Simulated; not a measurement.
# Zr: single point

Aim: for Zr, 2 runs in a chain (single point).

Computed with an electronic-structure code (DFT LDA, scalar-relativistic, plane waves, PAW, unless a step's input says otherwise).

## 1. The structure to begin with

It takes space group P6_3/mmc (No. 194, hexagonal). The conventional cell has a = 3.233 Å, b = 3.233 Å, c = 5.149 Å, α = 90.00°, β = 90.00°, γ = 120.00°. Zr (site symmetry -6m2) has 12 Zr at 3.18 to 3.23 Å as nearest neighbours.

As a file:

```cif
data_structure
_symmetry_space_group_name_H-M 'P 1'
_symmetry_Int_Tables_number 1
_cell_length_a 3.2330
_cell_length_b 3.2330
_cell_length_c 5.1490
_cell_angle_alpha 90.000
_cell_angle_beta 90.000
_cell_angle_gamma 120.000
_cell_volume 46.61
loop_
_atom_site_label
_atom_site_type_symbol
_atom_site_fract_x
_atom_site_fract_y
_atom_site_fract_z
_atom_site_occupancy
Zr1 Zr 0.00000 0.00000 0.00000 1
Zr2 Zr 0.33333 0.66667 0.50000 1
```

## 2. Single point: Zr, no spin

input.yaml reads:

```yaml
crystal:
  lattice:
    - [3.233, 0.0, 0.0]
    - [-1.6165, 2.7998601304, 0.0]
    - [0.0, 0.0, 5.149]
  atoms:
    - { symbol: Zr, position: [0.0, 0.0, 0.0] }
    - { symbol: Zr, position: [0.3333333333, 0.6666666667, 0.5] }
scf:
  occupations: { method: gaussian, width: 0.1 }
output:
  forces: true
  stress: true
  eigenvalues: true
  efg: {}
  bader: true
  write_density: true
  write_potential: true
  elf: true
  volumetric_format: npy
kpoints:
  mp_grid: { grid: [15, 15, 10] }
hamiltonian:
  xc: lda
```

Command:

```console
dft run input.yaml --threads 8 --pin off --max-ram 20480MiB --backend cpu --events-out ev --progress --plain --runs-dir out
```

Standard output, shortened:

```text
Warning: RAYON_NUM_THREADS=8 ignored (pool sized by the plan → 8); use --threads N
Zr: output.efg is read without spin–orbit coupling, which moves field gradients at and beside such atoms by some per cent and up to a factor of two; PAW files take it under magnetization.noncollinear and magnetization.spin_orbit
[...]
Pseudopotentials: kind: paw
Pseudopotential: Zr, paw, valence charge 12, recommended cutoff 420 eV (normal), Zr.paw
Functional definition: SPW92
[...]
Crystal: 2 atoms, lattice volume = 46.608 Å³
Basis set: ecut = 420 eV, 929 PW (Γ)
Bands: 16, of which v1, the nominal top of the filled ones, is band 12 counted from 1 (11 counted from 0)
Symmetry: 24 space group operations
Space group: P63/mmc (ITA 194), of the structure as read, at distance tolerance 3.6e-5 Å
k-points: 162 of 2250
[...]
SCF iter   1: F=—  HF=-8154.871765 eV  |F-HF|=—  |Δ(HF+E_count)|=         —  Δρ=5.56e-3  dr2=4.50e-3  ethr=1.77e-3  ⟨swp⟩=4.8  Hψ=11021  notcnv=0
[...]
SCF iter   6: F=-8154.870491 eV  HF=-8154.870491 eV  |F-HF|=1.31e-8  |Δ(HF+E_count)|=   1.17e-7  Δρ=8.91e-6  dr2=2.01e-8  ethr=4.17e-10  ⟨swp⟩=7.1  Hψ=14501  notcnv=0
[...]
SCF converged after 6 iterations
Free energy (F): -8154.870491 eV
[...]
E sigma→0 (E₀):  -8154.865741 eV
Entropy (-TS):   -0.009501 eV (-4.751 meV/atom)
Fermi energy:    13.730113 eV
[...]
--- Forces (eV/Å), atoms counted from 1 ---
  atom   1  Zr    -0.00000000     0.00000000     0.00000000
  atom   2  Zr    -0.00000000    -0.00000000     0.00000000
[...]
--- Stress (GPa, compression-positive) ---
       -6.405498       0.000000       0.000000
        0.000000      -6.405498       0.000000
        0.000000       0.000000      -5.773316
  P = ⅓ Tr σ = -6.1948 GPa (-61.948 kbar)
--- PAW observables at the nuclei: V_zz in 10²¹ V/m², potentials from the cell's mean, atoms counted from 1 ---
  atom   1  Zr V_zz =    +4.144415   η = 0.0000   by run symmetry: allowed
            electrostatic potential = -5928.471744 V   contact ρ = none
  atom   2  Zr V_zz =    +4.144415   η = 0.0000   by run symmetry: allowed
            electrostatic potential = -5928.471744 V   contact ρ = none
--- Band table (eV; the first three rows and the last of 162) ---
  k-point 0: bands = ["-34.9847", "-34.8284", "-13.5622", "-12.6842", "-12.6842", "-12.5447", "-12.5407", "-12.5407", "8.0719", "10.6808", "14.5490", "14.5490", "14.7035", "14.9597", "15.2381", "15.2381"]
[...]
--- Bader charges: 2 sites ---
  site symbol  charge [e]  shift [e]
     0     Zr      0.0000     0.0000
     1     Zr      0.0000     0.0000
  estimated error of the sums over rays = 3.6e-4 e
```

Run time: 2.5 s. Hardware: 8 threads of Arm Neoverse V1, shared host; peak memory 0.48 GiB.

By site:

```csv
atom,Bader charge (e),Bader volume (Å³)
Zr1,-0.00,23.3
Zr2,+0.00,23.3
```

Density in the ac plane at y = 0.667 (fractional), which holds Zr.

Ten even steps from '0' (0.15 e/Å³) to '9' (3.95 e/Å³):
```
0000000000001111
0000000000000000
0000000000000000
0000000000000000
0000000000000000
0000010000000000
0002333210000000
0125788642000000
0148999973100000
0269978984100000
0148999973100000
0125788642000000
0002333210000000
0000010000000000
0000000000000000
0000000000000000
0000000000000000
0000000000000000
0000000000001111
0000000000001111
```
Columns run along a and rows up along c, over one cell in 16 and 20 even steps from the bottom left corner. Atoms in the plane (fractional): Zr at (0.33, 0.50).

ELF in the same plane.

Values, 12 rows by 8 columns:
```
0.20 0.27 0.59 0.66 0.38 0.17 0.26 0.31
0.19 0.35 0.55 0.58 0.43 0.22 0.16 0.16
0.28 0.23 0.25 0.26 0.24 0.26 0.32 0.34
0.18 0.23 0.54 0.59 0.34 0.16 0.34 0.41
0.18 0.66 0.76 0.72 0.75 0.31 0.21 0.27
0.25 0.78 0.40 0.17 0.76 0.46 0.18 0.21
0.18 0.66 0.76 0.72 0.75 0.31 0.21 0.27
0.18 0.23 0.54 0.59 0.34 0.16 0.34 0.41
0.28 0.23 0.25 0.26 0.24 0.26 0.32 0.34
0.19 0.35 0.55 0.58 0.43 0.22 0.16 0.16
0.20 0.27 0.59 0.66 0.38 0.17 0.26 0.31
0.28 0.25 0.56 0.64 0.34 0.20 0.42 0.47
```
Columns run along a and rows up along c, over one cell in 8 and 12 even steps from the bottom left corner. Atoms in the plane (fractional): Zr at (0.33, 0.50).

Both are smooth PAW fields of the valence electrons: close to the nuclei they are not physical.

Maxima of ELF outside the ion cores: 0.71 between the atoms, 2.2 Å from Zr.

## 3. Single point

It takes the final geometry of step 2: a supercell is built.

input.yaml reads:

```yaml
crystal:
  lattice:
    - [6.466, 0.0, 0.0]
    - [-3.233, 5.5997202608, 0.0]
    - [0.0, 0.0, 10.298]
  atoms:
    - { symbol: Zr, position: [0.0, 0.0, 0.0] }
    - { symbol: Zr, position: [0.0, 0.0, 0.5] }
    - { symbol: Zr, position: [0.0, 0.5, 0.0] }
    - { symbol: Zr, position: [0.0, 0.5, 0.5] }
    - { symbol: Zr, position: [0.5, 0.0, 0.0] }
    - { symbol: Zr, position: [0.5, 0.0, 0.5] }
    - { symbol: Zr, position: [0.5, 0.5, 0.0] }
    - { symbol: Zr, position: [0.5, 0.5, 0.5] }
    - { symbol: Zr, position: [0.1666666665, 0.3333333335, 0.25] }
    - { symbol: Zr, position: [0.1666666665, 0.3333333335, 0.75] }
    - { symbol: Zr, position: [0.1666666665, 0.8333333335, 0.25] }
    - { symbol: Zr, position: [0.1666666665, 0.8333333335, 0.75] }
    - { symbol: Zr, position: [0.6666666665, 0.3333333335, 0.25] }
    - { symbol: Zr, position: [0.6666666665, 0.3333333335, 0.75] }
    - { symbol: Zr, position: [0.6666666665, 0.8333333335, 0.25] }
    - { symbol: Zr, position: [0.6666666665, 0.8333333335, 0.75] }
scf:
  occupations: { method: gaussian, width: 0.1 }
output:
  forces: true
  stress: true
  core_levels: { shells: { Zr: "3d" }, counted_from: fermi_level }
kpoints:
  mp_grid: { grid: [9, 9, 4] }
hamiltonian:
  xc: lda
```

Command:

```console
dft run input.yaml --threads 8 --pin off --max-ram 20480MiB --backend cpu --events-out ev --progress --plain --runs-dir out
```

Standard output, shortened:

```text
Warning: RAYON_NUM_THREADS=8 ignored (pool sized by the plan → 8); use --threads N
[...]
Pseudopotentials: kind: paw
Pseudopotential: Zr, paw, valence charge 12, recommended cutoff 420 eV (normal), Zr.paw
Functional definition: SPW92
[...]
Crystal: 16 atoms, lattice volume = 372.868 Å³
Basis set: ecut = 420 eV, 7331 PW (Γ)
Bands: 116, of which v1, the nominal top of the filled ones, is band 96 counted from 1 (95 counted from 0)
Symmetry: 192 space group operations
Space group: P63/mmc (ITA 194), of the structure as read, at distance tolerance 7.2e-5 Å
k-points: 36 of 324
[...]
SCF iter   1: F=—  HF=-65238.960652 eV  |F-HF|=—  |Δ(HF+E_count)|=         —  Δρ=5.72e-3  dr2=3.88e-2  ethr=1.77e-3  ⟨swp⟩=5.5  Hψ=15670  notcnv=0
[...]
SCF iter   6: F=-65238.956790 eV  HF=-65238.956790 eV  |F-HF|=4.36e-9  |Δ(HF+E_count)|=   1.22e-7  Δρ=2.36e-6  dr2=2.13e-8  ethr=5.21e-11  ⟨swp⟩=8.7  Hψ=14149  notcnv=0
[...]
  atom   8  Zr     0.00000000     0.00000000    -0.00000000
[...]
--- Stress (GPa, compression-positive) ---
       -6.317069      -0.000000      -0.000000
        0.000000      -6.317069      -0.000000
        0.000000      -0.000000      -5.908787
  P = ⅓ Tr σ = -6.1810 GPa (-61.810 kbar)
--- Band table (eV; the first three rows and the last of 36) ---
[...]
--- Core levels from the Fermi level (as output.core_levels.counted_from types it; a hole's nearest image at 6.5 Å) ---
  the holes have no spin: the levels are from a Fermi level or over no gap that is told, and spin could raise a moment that the run has not. Unless the cell is a magnet or has open f shells, set output.core_levels.add_spin: always
  atom         alike  shell      binding/eV   shift/eV difference/eV images/eV   SCF
  Zr 0            16     3d         178.021     +0.000       178.021         –     7
  the dataset of Zr with a 3d hole: scattering error 0.000 eV; free atom: scalar-relativistic, large and small components
  the two lines of Zr's 3d: 3d3/2 +1.430 eV and 3d5/2 -0.953 eV off its levels, 2 : 3 in strength
```

Run time: 40 s. Hardware: 8 threads of Arm Neoverse V1, shared host; peak memory 2.6 GiB.

## 4. Results

```
step    k mesh  volume (Å³/atom)  pressure (GPa)  energy above the lowest (meV/atom)  gap on the mesh (eV)   time
   2  15×15×10             23.30            -6.2                                 0.0                  0.00  2.5 s
   3     9×9×4             23.30            -6.2                                 0.8                  0.00   40 s
```

What this shows: The values hold for the settings typed; their convergence was not tested in this session.
